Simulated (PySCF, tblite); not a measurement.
# Ge₃N₂H₁₀: geometry, infrared bands and NMR shifts

Aim: predict the infrared bands and NMR shifts of Ge₃N₂H₁₀ (`[NH2][Ge]([NH2])([GeH3])[GeH3]`).

Programs: tblite 0.8.0 and PySCF 2.14.0, with density-fitted response routines of our own. Each step states its level of theory. These are calculated values for one molecule in the gas phase, unless marked as measured. Atoms are numbered from 0 throughout.

### 1 The starting structure

15 atoms, charge 0, multiplicity 1; geometry from: force field or distance geometry start.

Bonds of the start (Å): N0–Ge1 1.86, Ge1–N2 1.86, Ge1–Ge3 2.39, Ge1–Ge4 2.39, N0–H5 1.05, N0–H6 1.04, N2–H7 1.05, N2–H8 1.04, Ge3–H9 1.55, Ge3–H10 1.56, Ge3–H11 1.54, Ge4–H12 1.55, Ge4–H13 1.55, Ge4–H14 1.55.

### 2 Geometry optimisation with GFN2-xTB

The job: settings as JSON, then the geometry in Å.

```
{"job": {"kind": "relax", "xc": "GFN2-xTB", "basis": "xTB"}, "charge": 0, "multiplicity": 1}
N      1.033700     0.224500    -1.753200
Ge     0.122000     0.322400    -0.131300
N     -0.168800     2.097900     0.328700
Ge     1.453600    -0.708300     1.570000
Ge    -1.965900    -0.831000    -0.290900
H      0.378200     0.630300    -2.473200
H      1.132200    -0.783300    -1.983200
H     -0.711600     2.525100    -0.460200
H      0.759600     2.568300     0.337000
H      1.704600    -2.197900     1.203200
H      0.695500    -0.650700     2.928300
H      2.803100     0.028200     1.701500
H     -2.831700    -0.156400    -1.387600
H     -1.700900    -2.311600    -0.674600
H     -2.708100    -0.749500     1.063600
```

Command:

```bash
$ OMP_NUM_THREADS=1 python probes_run.py task.json out
```

One launch serves the whole session: the jobs run in the order shown.

What it wrote:

```text
step      E/eV     max force
  0    -454.81206    1.417
  1    -454.93253    0.642
  2    -455.00176    0.743
  3    -455.07429    0.731
  4    -455.11181    0.367
  5    -455.12470    0.311
  6    -455.14221    0.451
  7    -455.15512    0.442
  8    -455.17375    0.522
  9    -455.18692    0.399
 10    -455.19558    0.209
 11    -455.20143    0.229
 12    -455.20713    0.263
 13    -455.21105    0.192
 14    -455.21290    0.091
 15    -455.21379    0.067
 16    -455.21450    0.065
 17    -455.21543    0.091
 18    -455.21662    0.094
 19    -455.21792    0.093
 20    -455.21925    0.092
 21    -455.22059    0.104
 22    -455.22175    0.074
 23    -455.22265    0.083
 24    -455.22355    0.074
 25    -455.22476    0.103
 26    -455.22647    0.133
 27    -455.22853    0.146
 28    -455.23041    0.113
 29    -455.23187    0.089
 30    -455.23306    0.103
 31    -455.23407    0.091
 32    -455.23506    0.090
 33    -455.23616    0.110
 34    -455.23744    0.156
 35    -455.23873    0.146
 36    -455.23966    0.080
 37    -455.24019    0.080
 38    -455.24067    0.084
 39    -455.24134    0.104
 40    -455.24211    0.111
 41    -455.24267    0.065
 42    -455.24292    0.030
 43    -455.24306    0.029
 44    -455.24328    0.054
 45    -455.24374    0.089
 46    -455.24457    0.111
 47    -455.24560    0.110
 48    -455.24630    0.060
 49    -455.24660    0.038
 50    -455.24678    0.040
 51    -455.24704    0.056
 52    -455.24746    0.075
 53    -455.24793    0.064
 54    -455.24826    0.038
 55    -455.24845    0.031
 56    -455.24860    0.041
 57    -455.24877    0.038
 58    -455.24895    0.029
 59    -455.24907    0.029
 60    -455.24917    0.026
 61    -455.24933    0.037
 62    -455.24950    0.041
 63    -455.24963    0.027
 64    -455.24969    0.020
 65    -455.24972    0.020
 66    -455.24976    0.023
 67    -455.24983    0.026
 68    -455.24993    0.031
 69    -455.25000    0.020
 70    -455.25004    0.020
 71    -455.25006    0.020
 72    -455.25009    0.020
 73    -455.25016    0.034
 74    -455.25027    0.045
 75    -455.25040    0.042
 76    -455.25050    0.024
 77    -455.25053    0.010
 78    -455.25055    0.011
 79    -455.25058    0.014
 80    -455.25061    0.014
 81    -455.25064    0.015
 82    -455.25066    0.009
```

Step by step: (not every step is listed)

```tsv
step	energy from step 0 (eV)	largest force (eV/Å)
0	0.0000	1.4169
1	-0.1205	0.6417
2	-0.1897	0.7433
3	-0.2622	0.7310
4	-0.2998	0.3668
5	-0.3126	0.3108
6	-0.3302	0.4511
7	-0.3431	0.4425
8	-0.3617	0.5222
14	-0.4008	0.0911
20	-0.4072	0.0918
26	-0.4144	0.1325
32	-0.4230	0.0897
38	-0.4286	0.0842
44	-0.4312	0.0543
50	-0.4347	0.0400
56	-0.4365	0.0406
62	-0.4374	0.0407
68	-0.4379	0.0311
74	-0.4382	0.0455
77	-0.4385	0.0102
78	-0.4385	0.0110
79	-0.4385	0.0140
80	-0.4386	0.0142
81	-0.4386	0.0150
82	-0.4386	0.0095
```

Close pairs (by a distance rule), those that changed most:

```tsv
bond	before (Å)	after (Å)	change (Å)
Ge3–H10	1.557	1.500	-0.056
Ge3–H9	1.554	1.506	-0.049
Ge4–H14	1.547	1.500	-0.047
Ge4–H13	1.552	1.506	-0.046
N0–H5	1.055	1.012	-0.043
Ge4–H12	1.552	1.509	-0.042
Ge3–H11	1.543	1.502	-0.041
N2–H7	1.049	1.011	-0.038
```

The final coordinates are the input of the step that follows.

### 3 Harmonic vibrations with GFN2-xTB

The job: settings as JSON, then the geometry in Å.

```
{"job": {"kind": "ir", "xc": "GFN2-xTB", "basis": "xTB"}, "charge": 0, "multiplicity": 1}
N      1.041553     0.157960    -1.710699
Ge     0.092144     0.199174    -0.119420
N     -0.203114     1.951875     0.309673
Ge     1.590122    -0.664564     1.542059
Ge    -2.133342    -0.733555    -0.329625
H      0.515699     0.383916    -2.545472
H      1.549895    -0.696488    -1.893966
H     -0.902675     2.442173    -0.230731
H      0.621582     2.534986     0.347969
H      2.008572    -2.091845     1.306737
H      1.039963    -0.666450     2.937641
H      2.883990     0.092066     1.634139
H     -2.937074    -0.039465    -1.401855
H     -2.164289    -2.178056    -0.756219
H     -3.007440    -0.683738     0.887858
```

What it wrote:

```text
mode    cm-1     km/mol
  1       4.9      0.08
  2      28.6      0.20
  3      54.2      2.41
  4      91.6      2.01
  5     109.8      2.76
  6     131.8     37.75
  7     151.7      2.56
  8     170.4     16.45
  9     187.3     24.47
 10     221.4     15.74
 11     277.0     45.55
 12     360.5      9.82
 13     362.9      0.71
 14     384.9     37.43
 15     388.8     25.75
 16     502.9    138.07
 17     529.9    308.30
 18     619.3     35.48
 19     641.7    156.68
 20     730.1   1217.17
 21     747.7     49.83
 22     784.0    338.10
 23     802.7    273.88
 24     859.8     31.38
 25     862.8     95.06
 26     865.1    174.71
 27     870.0    221.68
 28    1499.7     33.33
 29    1503.1     36.20
 30    1873.4    268.03
 31    1899.8    282.45
 32    1972.0    482.99
 33    1999.0    551.57
 34    2011.0    292.43
 35    2023.2    898.24
 36    3400.7      1.51
 37    3411.1      1.01
 38    3433.4      4.20
 39    3437.5      7.39
```

Which atoms move in the most intense modes:

```tsv
cm⁻¹	km/mol	atoms
530	308.3	N2 32 %, N0 28 %, Ge1 12 %
730	1217.2	H7 16 %, H8 12 %
784	338.1	H7 14 %, H8 12 %
1900	282.4	H9 49 %, H11 28 %, H10 22 %
1972	483.0	H13 52 %, H12 42 %
1999	551.6	H9 47 %, H11 33 %, H10 13 %
2011	292.4	H14 60 %, H11 13 %, H13 12 %, H10 10 %
2023	898.2	H10 53 %, H11 22 %, H14 18 %
```

### 4 NMR shieldings: PBE0/pcSseg-1

Same as in step 3 but for these lines:

```diff
@@ -1,2 +1,2 @@
-{"job": {"kind": "ir", "xc": "GFN2-xTB", "basis": "xTB"}, "charge": 0, "multiplicity": 1}
+{"job": {"kind": "nmr", "xc": "PBE0", "basis": "pcSseg-1"}, "charge": 0, "multiplicity": 1}
 N      1.041553     0.157960    -1.710699
```

Level: GIAO PBE0/pcSseg-1 NMR shielding, non-relativistic, gas phase.

What it wrote:

```text
coarse grid: 57208 points
cycle   1  E = -6344.7996044563  dE = -1.769e+00  |g| = 1.515e+00  |ddm| = 3.717e+00
cycle   2  E = -6344.6569667077  dE =  1.426e-01  |g| = 1.631e+00  |ddm| = 1.572e+00
cycle   3  E = -6344.9540044576  dE = -2.970e-01  |g| = 2.452e-01  |ddm| = 1.167e+00
cycle   4  E = -6344.9661891357  dE = -1.218e-02  |g| = 8.072e-02  |ddm| = 2.458e-01
cycle   5  E = -6344.9672194735  dE = -1.030e-03  |g| = 1.242e-02  |ddm| = 6.338e-02
cycle   6  E = -6344.9672480805  dE = -2.861e-05  |g| = 5.014e-03  |ddm| = 1.591e-02
cycle   7  E = -6344.9672532486  dE = -5.168e-06  |g| = 1.352e-03  |ddm| = 4.678e-03
final grid: 114824 points
cycle   8  E = -6344.9671800713  dE =  2.863e-07  |g| = 1.934e-03  |ddm| = 3.497e-03
cycle   9  E = -6344.9671789731  dE =  1.098e-06  |g| = 3.028e-03  |ddm| = 4.105e-03
cycle  10  E = -6344.9671808622  dE = -1.889e-06  |g| = 2.271e-04  |ddm| = 2.420e-03
cycle  11  E = -6344.9671808731  dE = -1.092e-08  |g| = 3.531e-05  |ddm| = 2.387e-04
cycle  12  E = -6344.9671808733  dE = -1.573e-10  |g| = 4.962e-06  |ddm| = 2.560e-05
converged SCF energy = -6344.9671808733

GIAO shielding tensors (ppm)
atom      isotropic    diamagn.    paramagn.     s11        s22        s33       span
  0 N      229.601     321.093     -91.493    195.147    241.937    251.718     56.571
  1 Ge    1310.168    2756.284   -1446.116   1203.771   1341.282   1385.451    181.681
  2 N      236.579     319.341     -82.762    212.887    231.920    264.931     52.044
  3 Ge    1679.683    2754.570   -1074.888   1642.685   1662.698   1733.666     90.981
  4 Ge    1682.894    2755.424   -1072.530   1648.428   1660.445   1739.810     91.382
  5 H       31.270      32.557      -1.287     23.729     27.195     42.885     19.155
  6 H       31.327      32.914      -1.587     23.357     27.910     42.715     19.358
  7 H       30.885      32.274      -1.389     22.579     27.656     42.420     19.841
  8 H       31.150      31.727      -0.577     22.649     27.039     43.760     21.111
  9 H       28.485      28.802      -0.317     21.459     23.211     40.784     19.325
 10 H       28.438      28.513      -0.075     21.345     23.067     40.901     19.556
 11 H       28.328      28.598      -0.270     21.281     22.984     40.718     19.436
 12 H       28.460      29.258      -0.798     21.624     23.281     40.476     18.853
 13 H       28.513      29.105      -0.592     21.673     23.175     40.691     19.018
 14 H       28.332      28.897      -0.565     21.167     22.866     40.962     19.795
```

Wall time 51 s (1 thread of Arm Neoverse V2, shared host); peak memory 0.92 GiB.

The references, computed at this level on geometries of the same kind, shield at (ppm): 1H TMS 31.72, 15N NH3 267.7, 73Ge GeMe4 1331. Their shielding less the atom's gives the shift. The references are single molecules in the gas phase, so shifts against H2O, NH3, PH3, H3PO4 or CFCl3 are not on the usual liquid scales and can be off by tens of ppm. Atoms listed in one row are averaged.

```tsv
atoms	environment	σ (ppm)	δ (ppm)
H9, H10, H11, H12, H13, H14	hydrogen on a germanium bonded to Ge	28.43	3.29
H5, H6, H7, H8	hydrogen on a nitrogen bonded to Ge	31.16	0.56
N0, N2	nitrogen bonded to Ge, 2 H	233.1	34.6
Ge1	germanium bonded to 2 Ge, 2 N	1310	21
Ge3, Ge4	germanium bonded to Ge, 3 H	1681	-350
```

Charges from the same density, by scheme (e):

```tsv
atoms	Mulliken	IAO	Hirshfeld	ESP fit
N0, N2	-0.68	-0.80	-0.34	-1.01
Ge1	0.61	0.69	0.31	0.64
Ge3, Ge4	0.00	0.17	0.19	0.02
```

Mayer bond orders: N0–Ge1 0.88, Ge1–N2 0.95, Ge1–Ge3 0.92, Ge1–Ge4 0.89.

Orbitals, density, ELF and potential are computed afterwards from the orbital file.

Frontier orbitals at PBE0/pcSseg-1, with the share of their density that lies nearest to each atom:

```tsv
orbital	energy (eV)	lies on
HOMO	-7.01	N0 45 %; Ge4 11 %; N2 10 %
LUMO	-0.26	Ge1 23 %; H11, H12 about 14 % each; Ge3, Ge4 about 13 % each
```

ELF in a plane through or near 5 of the atoms.

Values, 10 rows by 14 columns:
```
0.00 0.00 0.00 0.00 0.00 0.00 0.00 0.00 0.00 0.00 0.00 0.00 0.00 0.00
0.00 0.00 0.00 0.00 0.00 0.00 0.00 0.00 0.00 0.00 0.00 0.00 0.00 0.00
0.00 0.00 0.00 0.00 0.00 0.00 0.01 0.01 0.00 0.00 0.00 0.00 0.00 0.00
0.00 0.00 0.03 0.22 0.02 0.02 0.11 0.18 0.06 0.01 0.03 0.04 0.00 0.00
0.00 0.01 0.97 1.00 0.47 0.32 0.13 0.40 0.32 0.19 0.89 0.99 0.20 0.00
0.00 0.05 0.98 0.99 0.23 0.29 0.28 0.33 0.84 0.15 0.96 1.00 0.73 0.00
0.00 0.00 0.12 0.31 0.66 0.20 0.59 0.49 0.36 0.62 0.19 0.51 0.08 0.00
0.00 0.00 0.01 0.13 0.35 0.23 0.04 0.03 0.20 0.39 0.26 0.04 0.00 0.00
0.00 0.00 0.00 0.03 0.06 0.04 0.00 0.00 0.04 0.08 0.06 0.01 0.00 0.00
0.00 0.00 0.00 0.00 0.00 0.00 0.00 0.00 0.00 0.00 0.00 0.00 0.00 0.00
```
The map spans 11.8 Å across and 9.1 Å up, centred on the molecule. Atoms in the plane (x, y in Å): Ge1 (0.0, 0.2), Ge3 (-2.1, -0.9), Ge4 (2.0, -1.0), H11 (-3.3, 0.0), H12 (3.3, -0.2).

On the surface of density 0.002 e/bohr³ the electrostatic potential runs from -1.45 V near N2 to 1.46 V near H5.

### 5 What came out

| quantity | value |
| --- | --- |
| strongest single infrared mode (GFN2-xTB) | 730 cm⁻¹, 1217 km/mol |
| zero-point energy (GFN2-xTB) | 57.5 kcal/mol |
| 1H shifts against TMS (PBE0/pcSseg-1, means over atoms taken as alike) | 3.29, 0.56 ppm |
| 15N shifts against NH3 (PBE0/pcSseg-1, means over atoms taken as alike) | 34.6 ppm |
| 73Ge shifts against GeMe4 (PBE0/pcSseg-1, means over atoms taken as alike) | 21, -350 ppm |
| surface potential, least and greatest | -1.45 V and 1.46 V |

The optimisation took 82 steps and gained 0.439 eV; among the close pairs (by a distance rule), Ge3–H10 changed most, from 1.557 to 1.500 Å. All 39 modes are real, so the xTB geometry is a minimum. The strongest single mode, at 730 cm⁻¹, is spread over many atoms; the largest shares are those of H7, H8. Unscaled tight-binding wavenumbers are off by several per cent, some by more. Its intensities can rank the bands wrongly. At PBE0/pcSseg-1: Shielding is most anisotropic at Ge1 (span 182 ppm, paramagnetic term -1446 ppm). Spin-orbit coupling is left out, which matters for shieldings and couplings at and beside the heavy atoms.
